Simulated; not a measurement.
# KFeO2: what a guessed cell relaxes into

Where does this trial cell of KFeO2 go when cell and atoms are let free?

Computed with an electronic-structure code (DFT PBE, scalar-relativistic, plane waves, PAW, unless a step's input says otherwise).

### 1 The structure to begin with

It takes space group P6/mmm (No. 191, hexagonal). The conventional cell has a = 3.667 Å, b = 3.667 Å, c = 5.843 Å, α = 90.00°, β = 90.00°, γ = 120.00°. K (site symmetry 6/mmm) has 2 Fe at 2.92 Å as nearest neighbours. Around Fe (site symmetry 6/mmm) lie 6 O at 2.12 Å. Around O (site symmetry -6m2) lie 3 Fe at 2.12 Å and 3 O at 2.12 Å.

Structure file:

```xyz
4
Lattice="3.6674 0.0000 0.0000 -1.8337 3.1760 0.0000 0.0000 0.0000 5.8430" Properties=species:S:1:pos:R:3 pbc="T T T"
K     0.0000    0.0000    0.0000
Fe    0.0000    0.0000    2.9215
O     0.0000    2.1174    2.9215
O     1.8337    1.0587    2.9215
```

The cell is invented: random cell by space group and Wyckoff sites (P6/mmm, No. 191). The dimensions are guesses.

### 2 Probe: one point on a coarse mesh

input.yaml

```yaml
crystal:
  lattice:
    - [3.66737387, 0.0, 0.0]
    - [-1.83368693, 3.17603894, 0.0]
    - [0.0, 0.0, 5.84295774]
  atoms:
    - { symbol: K, position: [0.0, 0.0, 0.0] }
    - { symbol: Fe, position: [0.0, 0.0, 0.5], spin: 4.0 }
    - { symbol: O, position: [0.33333333, 0.66666667, 0.5] }
    - { symbol: O, position: [0.66666667, 0.33333333, 0.5] }
basis:
  ecutwfc: 420
kpoints:
  mp_grid: { grid: [6, 6, 4] }
hamiltonian:
  xc: pbe
scf:
  occupations: { method: gaussian, width: 0.1 }
  lower_state_search: "off"
output:
  forces: true
  stress: true
  eigenvalues: true
  populations: true
magnetization:
  spin_polarized: true
```

On the command line:

```
$ dft run input.yaml --threads 1 --pin off --max-ram 2560MiB --backend cpu --events-out ev --progress --plain --runs-dir out
```

What it wrote, shortened:

```text
Warning: RAYON_NUM_THREADS=1 ignored (pool sized by the plan → 1); use --threads N
[...]
Pseudopotentials: kind: paw
Pseudopotential: K, paw, valence charge 9, recommended cutoff 420 eV (normal), K.paw
Pseudopotential: Fe, paw, valence charge 16, recommended cutoff 420 eV (normal), Fe.paw
Pseudopotential: O, paw, valence charge 6, recommended cutoff 420 eV (normal), O.paw
Functional definition: PBE
[...]
Crystal: 4 atoms, lattice volume = 68.057 Å³
Basis set: ecut = 420 eV, 1327 PW (Γ), exchange–correlation on 50×50×80 points (8 copies of the dense FFT grid, shifted against one another)
Bands: 25, of which v1, the nominal top of the filled ones, is band 19 counted from 1 (18 counted from 0)
Symmetry: 24 space group operations
Space group: P6/mmm (ITA 191), of the structure as read, at distance tolerance 4.1e-5 Å
Magnetic group: BNS 191.233 (UNI 1463), of the structure as read, at distance tolerance 4.1e-5 Å
k-points: 21 of 144
[...]
Starting moments: Σ|m| = 4 μB on 1 of 4 sites
[...]
SCF iter   1: F=—  HF=-7157.977295 eV  |F-HF|=—  |Δ(HF+E_count)|=         —  Δρ=3.12e-1 (↑1.26e-1 ↓3.12e-1)  dr2=1.18e2  dr2_m=1.11e1  M=0.871 μB ∫|m|=1.272 μB  β_m=0.30  ethr=3.10e-3  ⟨swp⟩=6.9  Hψ=4852  notcnv=0
[...]
spin=Collinear: Kerker preconditioning applied to the charge; magnetization (m = ρ↑ − ρ↓) channel mixes plain (no charge-response kernel on spin).
[...]
SCF converged after 18 iterations
an eigenvalue changed by more than its tolerance at an iteration that met the thresholds in force, so the SCF went on 2 times, its first undamped step at iteration 16: the last check found none over its tolerance
Magnetization: 3.0189 μB (20.0094 up, 16.9906 down)
Absolute magnetization: 3.3279 μB (∫|ρ↑−ρ↓|, with the PAW one-centre terms)
Spin contamination: 0.1552 ħ² per cell (⟨S²⟩ above its minimum at these occupations)
Per-site moments (μB) at R_I (Å): [(-0.0009235015116089528, 1.205110033875), (2.7922311951756345, 0.873410708031847), (-0.01787222663147685, 0.873410708031847), (-0.017872226631476768, 0.873410708031847)]
Free energy (F): -7149.098381 eV
[...]
E sigma→0 (E₀):  -7149.094862 eV
Entropy (-TS):   -0.007038 eV (-1.760 meV/atom)
Fermi energy:    7.825709 eV
[...]
--- Forces (eV/Å), atoms counted from 1 ---
  atom   1  K      0.00000000     0.00000000     0.00000000
  atom   2  Fe    -0.00000000     0.00000000     0.00000000
  atom   3  O     -0.00000000    -0.00000000     0.00000000
  atom   4  O      0.00000000     0.00000000     0.00000000
[...]
--- Stress (GPa, compression-positive) ---
       -0.867769      -0.000000       0.000000
        0.000000      -0.867769       0.000000
        0.000000       0.000000      -0.015315
  P = ⅓ Tr σ = -0.5836 GPa (-5.836 kbar)
--- Band table (eV; the first three rows and the last of 42) ---
[... band rows left out ...]
[...]
--- Löwdin populations: 4 sites ---
  site symbol       q [e]    m [muB]
     0      K      8.3464     0.0407
     1     Fe     15.0204     2.9429
     2      O      6.7067     0.0152
     3      O      6.7067     0.0152
  spilling = 0.005941 (of n_electrons = 37.000000)
```

Wall time 4.2 s (1 thread of Intel Xeon 6975P-C (Granite Rapids), shared host); peak memory 0.39 GiB.

Per atom:

```tsv
atom	moment in the atom's sphere (μB)	Löwdin electrons
K1	0.00	8.35
Fe2	2.79	15.02
O3	-0.02	6.71
O4	-0.02	6.71
```

The Löwdin counts miss 0.22 of the 37 electrons, which the atomic orbitals do not span, so they are no charges.

The probe gives pressure -0.6 GPa, largest force 0.00 eV/Å, gap on this mesh none (metal). A guess like this is first relaxed loosely on the coarse mesh.

### 3 A loose first relaxation

Edit input.yaml of step 2 so:

```diff
@@ -26 +26,6 @@
   spin_polarized: true
+relax:
+  adjacent_minimum: "off"
+  f_tol: 0.04
+  max_steps: 70
+  cell: { stress_tol: 0.4 }
```

On the command line:

```
$ dft run input.yaml --threads 1 --pin off --max-ram 2560MiB --backend cpu --events-out ev --progress --plain --runs-dir out
```

What it wrote, shortened:

```text
Warning: RAYON_NUM_THREADS=1 ignored (pool sized by the plan → 1); use --threads N
[...]
[... 5 set-up lines as earlier in the session ...]
[...]
Crystal: 4 atoms, lattice volume = 68.057 Å³
Basis set: ecut = 420 eV, 1327 PW (Γ), exchange–correlation on 50×50×80 points (8 copies of the dense FFT grid, shifted against one another)
Bands: 25, of which v1, the nominal top of the filled ones, is band 19 counted from 1 (18 counted from 0)
[... 2 set-up lines as earlier in the session ...]
Magnetic group: BNS 191.233 (UNI 1463), of the structure as read, at distance tolerance 4.1e-5 Å
[...]
[... band rows left out ...]
[...]
--- Relaxed structure (3 steps of the walk, 3 accepted, 1 SCFs on fresh bases) ---
  F+E_penalty+E_count = -7149.10043685 eV   max|allowed force component| = 1.850e-16 eV/Å   (the final SCF, on the basis selected at the relaxed cell)
  cell:  # Å, volume = 67.4827 Å³
    - [3.6496404964877582, -2.87279269662268e-9, 0.0]
    - [-1.824820245755968, 3.1606813860752467, 0.0]
    - [0.0, 0.0, 5.850075117025483]
  atoms:
    - { symbol: K, position: [1.0492197269104026e-34, 1.617049817556796e-34, 0.0] }
    - { symbol: Fe, position: [1.0501918689223935e-34, 4.244755769537789e-34, 0.49999999999999994] }
    - { symbol: O, position: [0.33333333333333337, 0.6666666666666667, 0.49999999999999994] }
    - { symbol: O, position: [0.6666666666666666, 0.3333333333333333, 0.49999999999999994] }
--- Löwdin populations: 4 sites ---
  site symbol       q [e]    m [muB]
     0      K      8.3521     0.0450
     1     Fe     15.0296     2.8848
     2      O      6.6998     0.0156
     3      O      6.6998     0.0156
  spilling = 0.005910 (of n_electrons = 37.000000)
```

Run time: 9.6 s. Hardware: 1 thread of Intel Xeon 6975P-C (Granite Rapids), shared host; peak memory 0.4 GiB.

Step by step:

```
step  energy from step 1 (eV/cell)  largest force component (eV/Å)  pressure (GPa)  volume (Å³)
   1                        0.0000                          0.0000           -0.58        68.06
   2                       -0.0015                          0.0000           -0.36        67.83
   3                       -0.0030                          0.0000           -0.01        67.48
   4                       -0.0021                          0.0000           -0.04        67.48
```

Step 1 is the start. Step 4 repeats the geometry before it on a plane-wave basis chosen anew for that cell, so its energy need not be comparable with the rows above.

|  | before | after | change |
| --- | --- | --- | --- |
| a (Å) | 3.667 | 3.650 | -0.5 % |
| b (Å) | 3.667 | 3.650 | -0.5 % |
| c (Å) | 5.843 | 5.850 | +0.1 % |
| volume (Å³/atom) | 17.01 | 16.87 | -0.8 % |
| shortest distance (Å) | 2.117 | 2.107 | -0.5 % |
| space group (0.01 Å) | P6/mmm | P6/mmm | same |

Forces and stress were held to the start's 24 operations: a distortion of lower symmetry was not tested.

Per atom:

```tsv
atom	moment in the atom's sphere (μB)	Löwdin electrons
K1	0.00	8.35
Fe2	2.74	15.03
O3	-0.02	6.70
O4	-0.02	6.70
```

The Löwdin counts miss 0.22 of the 37 electrons, which the atomic orbitals do not span, so they are no charges.

(Continued in part 2 of 2.)
